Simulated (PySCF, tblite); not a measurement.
# C8H11AlS: geometry, infrared bands and NMR shifts

Wanted: the infrared bands and NMR shifts of C8H11AlS (`c1csc([C@H]2CC[CH2][AlH]2)c1`), by calculation.

Computed with tblite 0.8.0 and PySCF 2.14.0, with density-fitted response routines of our own, on a single molecule in the gas phase. Atoms are numbered from 0 throughout.

## 1. The starting structure

21 atoms, charge 0, multiplicity 1; geometry from: force field or distance geometry start.

Bonds of the start (Å): C0–C1 1.36, C1–S2 1.73, S2–C3 1.80, C3–C4 1.47, C4–C5 1.52, C5–C6 1.47, C6–C7 1.52, C7–Al8 2.02, C3–C9 1.35, C9–C0 1.35, Al8–C4 2.01, C0–H10 1.11, C1–H11 1.08, C4–H12 1.10, C5–H13 1.11, C5–H14 1.12, C6–H15 1.14, C6–H16 1.09, C7–H17 1.10, C7–H18 1.09, Al8–H19 1.59, C9–H20 1.12.

## 2. Relaxing the molecule with GFN2-xTB

Job settings and geometry (Å):

```
{"job": {"kind": "relax", "xc": "GFN2-xTB", "basis": "xTB"}, "charge": 0, "multiplicity": 1}
C      3.441300     0.087600    -0.049400
C      3.298500     1.310600     0.538100
S      1.581300     1.470600     0.648800
C      1.108700    -0.082800    -0.125200
C     -0.204300    -0.681400    -0.386200
C     -1.021000    -0.669500     0.891300
C     -2.455300    -0.686400     0.564900
C     -2.837500     0.638900    -0.072700
Al    -1.304900     0.667700    -1.386700
C      2.329200    -0.602500    -0.373200
H      4.457700    -0.312200    -0.255600
H      4.090800     1.962500     0.865500
H     -0.200700    -1.665400    -0.867100
H     -0.755900    -1.601700     1.437500
H     -0.722000     0.187500     1.543800
H     -3.017000    -0.716400     1.560700
H     -2.788500    -1.552200    -0.011200
H     -3.755400     0.509200    -0.660900
H     -2.817100     1.480600     0.624000
H     -0.845900     1.877100    -2.309000
H      2.409200    -1.604600    -0.868400
```

Started as:

```console
$ OMP_NUM_THREADS=1 python probes_run.py task.json out
```

The driver reads the jobs from task.json and runs them one after another.

Output:

```text
step      E/eV     max force
  0    -733.48857    4.258
  1    -734.04589    1.792
  2    -734.23967    0.945
  3    -734.45662    0.861
  4    -734.53733    0.865
  5    -734.62095    0.495
  6    -734.66030    0.474
  7    -734.69133    0.326
  8    -734.70484    0.218
  9    -734.71183    0.166
 10    -734.71644    0.167
 11    -734.71960    0.133
 12    -734.72263    0.131
 13    -734.72630    0.157
 14    -734.73018    0.145
 15    -734.73339    0.144
 16    -734.73577    0.146
 17    -734.73784    0.110
 18    -734.73965    0.091
 19    -734.74082    0.061
 20    -734.74149    0.060
 21    -734.74210    0.057
 22    -734.74287    0.082
 23    -734.74371    0.083
 24    -734.74439    0.058
 25    -734.74494    0.053
 26    -734.74556    0.062
 27    -734.74639    0.076
 28    -734.74732    0.084
 29    -734.74814    0.057
 30    -734.74881    0.057
 31    -734.74946    0.070
 32    -734.75012    0.067
 33    -734.75070    0.057
 34    -734.75122    0.051
 35    -734.75180    0.073
 36    -734.75264    0.092
 37    -734.75387    0.089
 38    -734.75546    0.092
 39    -734.75725    0.104
 40    -734.75927    0.109
 41    -734.76164    0.123
 42    -734.76433    0.128
 43    -734.76712    0.118
 44    -734.76964    0.101
 45    -734.77170    0.107
 46    -734.77339    0.084
 47    -734.77479    0.095
 48    -734.77595    0.086
 49    -734.77702    0.079
 50    -734.77814    0.080
 51    -734.77951    0.093
 52    -734.78123    0.121
 53    -734.78305    0.126
 54    -734.78450    0.103
 55    -734.78601    0.089
 56    -734.78747    0.094
 57    -734.78881    0.114
 58    -734.79056    0.119
 59    -734.79226    0.100
 60    -734.79373    0.070
 61    -734.79500    0.086
 62    -734.79620    0.078
 63    -734.79731    0.084
 64    -734.79841    0.082
 65    -734.79975    0.097
 66    -734.80159    0.114
 67    -734.80372    0.118
 68    -734.80543    0.096
 69    -734.80640    0.069
 70    -734.80709    0.058
 71    -734.80791    0.073
 72    -734.80892    0.086
 73    -734.80999    0.097
 74    -734.81109    0.080
 75    -734.81252    0.113
 76    -734.81494    0.130
 77    -734.81765    0.124
 78    -734.81987    0.108
 79    -734.82220    0.106
 80    -734.82491    0.104
 81    -734.82836    0.134
 82    -734.83193    0.141
 83    -734.83457    0.123
 84    -734.83699    0.175
 85    -734.83927    0.135
 86    -734.84276    0.128
 87    -734.84428    0.092
 88    -734.84610    0.101
 89    -734.84731    0.085
 90    -734.84859    0.106
 91    -734.84967    0.098
 92    -734.85036    0.064
 93    -734.85093    0.071
 94    -734.85135    0.053
 95    -734.85163    0.028
 96    -734.85177    0.028
 97    -734.85193    0.030
 98    -734.85205    0.024
 99    -734.85217    0.023
100    -734.85224    0.016
101    -734.85229    0.013
102    -734.85232    0.014
103    -734.85237    0.021
104    -734.85243    0.021
105    -734.85251    0.024
106    -734.85258    0.020
107    -734.85264    0.019
108    -734.85271    0.025
109    -734.85278    0.023
110    -734.85287    0.026
111    -734.85295    0.028
112    -734.85304    0.026
113    -734.85315    0.027
114    -734.85326    0.021
115    -734.85335    0.026
116    -734.85343    0.027
117    -734.85351    0.031
118    -734.85362    0.035
119    -734.85373    0.024
120    -734.85382    0.018
121    -734.85387    0.016
122    -734.85392    0.014
123    -734.85397    0.010
124    -734.85400    0.013
125    -734.85403    0.014
126    -734.85405    0.014
127    -734.85408    0.013
128    -734.85413    0.015
129    -734.85418    0.016
130    -734.85423    0.017
131    -734.85428    0.021
132    -734.85434    0.020
133    -734.85442    0.022
134    -734.85451    0.022
135    -734.85463    0.028
136    -734.85476    0.036
137    -734.85489    0.033
138    -734.85499    0.021
139    -734.85506    0.016
140    -734.85513    0.013
141    -734.85517    0.013
142    -734.85520    0.011
143    -734.85521    0.009
```

Hardware: 1 thread of Arm Neoverse N1, shared host.

Step by step: (not every step is listed)

```
step  energy from step 0 (eV)  largest force (eV/Å)
   0                   0.0000                4.2577
   1                  -0.5573                1.7922
   2                  -0.7511                0.9446
   3                  -0.9681                0.8614
   4                  -1.0488                0.8648
   5                  -1.1324                0.4946
   6                  -1.1717                0.4739
   7                  -1.2028                0.3263
   8                  -1.2163                0.2177
  21                  -1.2535                0.0569
  34                  -1.2627                0.0510
  47                  -1.2862                0.0953
  60                  -1.3052                0.0696
  73                  -1.3214                0.0974
  86                  -1.3542                0.1284
  99                  -1.3636                0.0228
 112                  -1.3645                0.0257
 125                  -1.3655                0.0140
 138                  -1.3664                0.0206
 139                  -1.3665                0.0162
 140                  -1.3666                0.0132
 141                  -1.3666                0.0132
 142                  -1.3666                0.0112
 143                  -1.3666                0.0095
```

Distances of close pairs at the start and the end, largest changes first:

```csv
bond,before (Å),after (Å),change (Å)
S2–Al8,3.622,2.676,-0.946
C0–C9,1.348,1.419,+0.071
C5–C6,1.471,1.539,+0.068
Al8–H19,1.589,1.536,-0.053
C6–H15,1.144,1.093,-0.051
S2–C3,1.799,1.753,-0.046
C9–H20,1.121,1.076,-0.045
C4–Al8,2.008,2.044,+0.036
```

The next job starts from the end point, and lists it.

## 3. Vibrational analysis with GFN2-xTB

Job settings and geometry (Å):

```
{"job": {"kind": "ir", "xc": "GFN2-xTB", "basis": "xTB"}, "charge": 0, "multiplicity": 1}
C      3.301682     0.373024    -0.222059
C      2.741245     1.476660     0.317669
S      1.045558     1.242427     0.625430
C      1.109084    -0.382497    -0.028666
C     -0.179954    -1.061222    -0.263372
C     -1.135257    -1.052645     0.952543
C     -2.516803    -0.498459     0.562225
C     -2.397924     0.938742    -0.001645
Al    -0.821285     0.641499    -1.194774
C      2.372087    -0.675949    -0.444332
H      4.346130     0.299232    -0.470336
H      3.199864     2.399519     0.609029
H      0.005997    -2.078992    -0.611462
H     -1.248021    -2.058632     1.363307
H     -0.722739    -0.418301     1.741920
H     -3.179371    -0.530042     1.430991
H     -2.941550    -1.152687    -0.206503
H     -3.347917     1.231735    -0.460694
H     -2.240821     1.635309     0.832892
H     -0.041381     1.307924    -2.338231
H      2.642455    -1.619701    -0.884998
```

Output:

```text
mode    cm-1     km/mol
  1      39.4      0.76
  2      82.5      0.69
  3     121.1      3.19
  4     177.5      6.61
  5     219.0      5.76
  6     242.9      2.47
  7     290.3     12.61
  8     374.4     10.77
  9     404.9     18.99
 10     447.6     64.83
 11     464.4     31.30
 12     491.0    107.88
 13     520.4     19.22
 14     562.6     30.80
 15     570.6     21.64
 16     596.4     13.12
 17     652.3    223.30
 18     667.7      6.48
 19     710.5     10.65
 20     720.0     15.76
 21     785.5      8.29
 22     816.2     20.85
 23     840.3      7.88
 24     843.1      0.64
 25     882.7      3.94
 26     934.6      5.33
 27     965.6     46.41
 28     997.1     11.97
 29    1058.5     14.73
 30    1066.3      0.70
 31    1077.3     21.66
 32    1090.7      2.21
 33    1118.4      0.75
 34    1163.3     18.09
 35    1177.7      1.62
 36    1215.9      2.07
 37    1238.6      1.74
 38    1260.6      2.98
 39    1320.8      3.61
 40    1324.5      2.68
 41    1332.9      7.42
 42    1450.2      3.01
 43    1477.1      4.21
 44    1484.0      2.69
 45    1485.1    110.84
 46    1562.8     25.82
 47    1833.5    392.67
 48    2887.0     19.78
 49    2922.4     21.34
 50    2929.2     31.43
 51    2943.5     13.79
 52    2950.5     62.13
 53    2954.5     67.91
 54    2965.5     82.00
 55    3115.8     18.88
 56    3125.1     30.57
 57    3168.3      5.71
```

The strongest bands and the atoms that carry them (share of the mass-weighted mode):

```
cm⁻¹  km/mol                               atoms
 448    64.8                            H19 57 %
 491   107.9                            H19 76 %
 652   223.3         C7 28 %, Al8 22 %, H17 18 %
1485   110.8  C0 30 %, C3 23 %, C1 22 %, C9 15 %
1834   392.7                            H19 96 %
2950    62.1        H15 50 %, H14 24 %, H16 10 %
2954    67.9        H12 45 %, H15 24 %, H14 23 %
2966    82.0                  H13 65 %, H12 14 %
```

## 4. Shielding tensors: PBE0/pcSseg-1

Settings changed since step 3:

```diff
@@ -1,2 +1,2 @@
-{"job": {"kind": "ir", "xc": "GFN2-xTB", "basis": "xTB"}, "charge": 0, "multiplicity": 1}
+{"job": {"kind": "nmr", "xc": "PBE0", "basis": "pcSseg-1"}, "charge": 0, "multiplicity": 1}
 C      3.301682     0.373024    -0.222059
```

Method: GIAO PBE0/pcSseg-1 NMR shielding, non-relativistic, gas phase.

Output:

```text
coarse grid: 18760 points
cycle   1  E = -951.2280632076  dE =  1.613e+00  |g| = 5.270e-01  |ddm| = 4.512e+00
cycle   2  E = -951.1794815077  dE =  4.858e-02  |g| = 6.744e-01  |ddm| = 1.251e+00
cycle   3  E = -951.3035580014  dE = -1.241e-01  |g| = 8.928e-02  |ddm| = 8.022e-01
cycle   4  E = -951.3050969559  dE = -1.539e-03  |g| = 5.550e-02  |ddm| = 1.686e-01
cycle   5  E = -951.3058981961  dE = -8.012e-04  |g| = 1.217e-02  |ddm| = 6.331e-02
cycle   6  E = -951.3059316762  dE = -3.348e-05  |g| = 5.083e-03  |ddm| = 2.048e-02
cycle   7  E = -951.3059379847  dE = -6.308e-06  |g| = 1.514e-03  |ddm| = 7.295e-03
final grid: 172392 points
cycle   8  E = -951.3696298072  dE = -3.697e-05  |g| = 1.086e-02  |ddm| = 4.363e-02
cycle   9  E = -951.3696013691  dE =  2.844e-05  |g| = 1.495e-02  |ddm| = 2.767e-02
cycle  10  E = -951.3696599492  dE = -5.858e-05  |g| = 1.912e-03  |ddm| = 1.750e-02
cycle  11  E = -951.3696609026  dE = -9.535e-07  |g| = 4.535e-04  |ddm| = 2.466e-03
cycle  12  E = -951.3696609570  dE = -5.439e-08  |g| = 9.162e-05  |ddm| = 6.122e-04
cycle  13  E = -951.3696609589  dE = -1.899e-09  |g| = 4.001e-05  |ddm| = 1.763e-04
cycle  14  E = -951.3696609593  dE = -3.722e-10  |g| = 1.133e-05  |ddm| = 5.701e-05
converged SCF energy = -951.3696609593

GIAO shielding tensors (ppm)
atom      isotropic    diamagn.    paramagn.     s11        s22        s33       span
  0 C       46.408     255.322    -208.914    -42.331     35.754    145.803    188.134
  1 C       63.180     262.937    -199.756    -15.677     69.202    136.016    151.693
  2 S      325.281    1058.728    -733.447    185.513    298.354    491.976    306.463
  3 C       20.388     264.735    -244.347    -60.911     18.496    103.580    164.491
  4 C      146.459     247.922    -101.463    118.147    152.722    168.508     50.361
  5 C      140.485     246.145    -105.660    127.670    134.412    159.374     31.704
  6 C      149.833     247.855     -98.022    134.998    147.130    167.370     32.372
  7 C      173.633     251.120     -77.487    158.804    175.651    186.445     27.642
  8 Al     392.459     794.377    -401.918    303.445    310.369    563.563    260.118
  9 C       65.677     248.792    -183.114     -7.791     66.471    138.351    146.143
 10 H       24.398      29.233      -4.834     21.750     24.354     27.092      5.342
 11 H       25.181      31.302      -6.121     21.601     24.799     29.142      7.541
 12 H       28.107      33.295      -5.188     22.097     28.369     33.855     11.758
 13 H       28.903      30.462      -1.559     23.296     27.932     35.481     12.185
 14 H       30.668      30.759      -0.092     26.604     31.953     33.446      6.841
 15 H       29.489      28.890       0.599     23.889     27.423     37.156     13.267
 16 H       30.564      30.400       0.163     25.559     28.876     37.256     11.697
 17 H       30.799      29.128       1.671     25.674     28.134     38.588     12.914
 18 H       30.964      30.404       0.560     26.904     28.754     37.234     10.331
 19 H       27.768      28.834      -1.066     22.889     26.034     34.380     11.491
 20 H       25.032      32.240      -7.207     21.379     24.782     28.936      7.557
```

It took 1.8 min on 1 thread of Arm Neoverse N1, shared host; peak memory 1.1 GiB.

Shifts follow as δ = σ(reference) − σ, with reference shieldings (ppm) from runs at the same level and on the same kind of geometry: 1H TMS 31.72, 13C TMS 186.9, 33S CS2 504, 27Al AlH4- 490.0. The references are single molecules in the gas phase. Shifts against hydride references such as AlH4− lie on their own scale.

```
atoms                                                   environment  σ (ppm)  δ (ppm)
   C3           substituted aromatic carbon next to the ring sulfur     20.4    166.5
   C0                                                   aromatic CH     46.4    140.5
   C1                           aromatic CH next to the ring sulfur     63.2    123.7
   C9                                                   aromatic CH     65.7    121.2
   C5                                             sp3 CH2 in a ring    140.5     46.4
   C4                      sp3 CH bonded to Al, on an aromatic ring    146.5     40.5
   C6                                             sp3 CH2 in a ring    149.8     37.1
   C7                                          sp3 CH2 bonded to Al    173.6     13.3
  H10                                    hydrogen on an aromatic CH    24.40     7.32
  H20                                    hydrogen on an aromatic CH    25.03     6.68
  H11            hydrogen on an aromatic CH next to the ring sulfur    25.18     6.54
  H19  hydrogen on an aluminium bonded to 2 C, in a 5-membered ring    27.77     3.95
  H12       hydrogen on an sp3 CH bonded to Al, on an aromatic ring    28.11     3.61
  H13                              hydrogen on an sp3 CH2 in a ring    28.90     2.81
  H15                              hydrogen on an sp3 CH2 in a ring    29.49     2.23
  H16                              hydrogen on an sp3 CH2 in a ring    30.56     1.15
  H14                              hydrogen on an sp3 CH2 in a ring    30.67     1.05
  H17                           hydrogen on an sp3 CH2 bonded to Al    30.80     0.92
  H18                           hydrogen on an sp3 CH2 bonded to Al    30.96     0.75
   S2                                          aromatic ring sulfur      325      178
  Al8              aluminium bonded to 2 C, H, in a 5-membered ring    392.5     97.5
```

The run also stored atomic charges by several schemes (e):

| atoms | Mulliken | IAO | Hirshfeld | ESP fit |
| --- | --- | --- | --- | --- |
| C0 | -0.03 | -0.16 | -0.06 | -0.20 |
| C1 | -0.25 | -0.33 | -0.09 | -0.26 |
| S2 | 0.16 | 0.34 | 0.16 | 0.04 |
| C3 | -0.34 | -0.11 | -0.01 | 0.09 |
| C4 | -0.44 | -0.43 | -0.16 | -0.50 |
| C5 | -0.13 | -0.25 | -0.08 | 0.05 |
| C6 | -0.23 | -0.24 | -0.08 | 0.23 |
| C7 | -0.58 | -0.60 | -0.22 | -0.46 |
| Al8 | 0.89 | 0.74 | 0.42 | 0.62 |
| C9 | -0.02 | -0.22 | -0.08 | -0.18 |

Mayer bond orders: C0–C1 1.61, C1–S2 1.09, S2–C3 1.06, C3–C4 0.97, C4–C5 0.96, C5–C6 1.03, C6–C7 1.00, C7–Al8 0.84, C3–C9 1.56, C9–C0 1.26, Al8–C4 0.70.

Ring of atoms C0, C1, S2, C3, C9: NICS(0) -10.5, NICS(1) -9.4, NICS(1)zz -21.5 ppm (means of both faces).

Ring of atoms C4, C5, C6, C7, Al8: NICS(0) -5.2, NICS(1) -3.8, NICS(1)zz -2.6 ppm (means of both faces).

## 5. Outcome

```
                                 quantity                                                                 value
strongest single infrared mode (GFN2-xTB)                                                 1834 cm⁻¹, 393 km/mol
             zero-point energy (GFN2-xTB)                                                        100.2 kcal/mol
   13C shifts against TMS (PBE0/pcSseg-1)                166.5, 140.5, 123.7, 121.2, 46.4, 40.5, 37.1, 13.3 ppm
    1H shifts against TMS (PBE0/pcSseg-1)  7.32, 6.68, 6.54, 3.95, 3.61, 2.81, 2.23, 1.15, 1.05, 0.92, 0.75 ppm
   33S shifts against CS2 (PBE0/pcSseg-1)                                                               178 ppm
27Al shifts against AlH4- (PBE0/pcSseg-1)                                                              97.5 ppm
```

**Reading.** The optimisation took 143 steps and gained 1.367 eV; among the close pairs (by a distance rule), S2–Al8 changed most, from 3.622 to 2.676 Å. All 57 modes are real, so the xTB geometry is a minimum. The strongest single mode, at 1834 cm⁻¹, moves mainly H19. Unscaled tight-binding wavenumbers are off by several per cent, some by more. Its intensities can rank the bands wrongly. At PBE0/pcSseg-1: Shielding is most anisotropic at S2 (span 306 ppm, paramagnetic term -733 ppm). NICS(1)zz of -22 ppm above the planar ring from C0 marks a diatropic (aromatic) ring current.
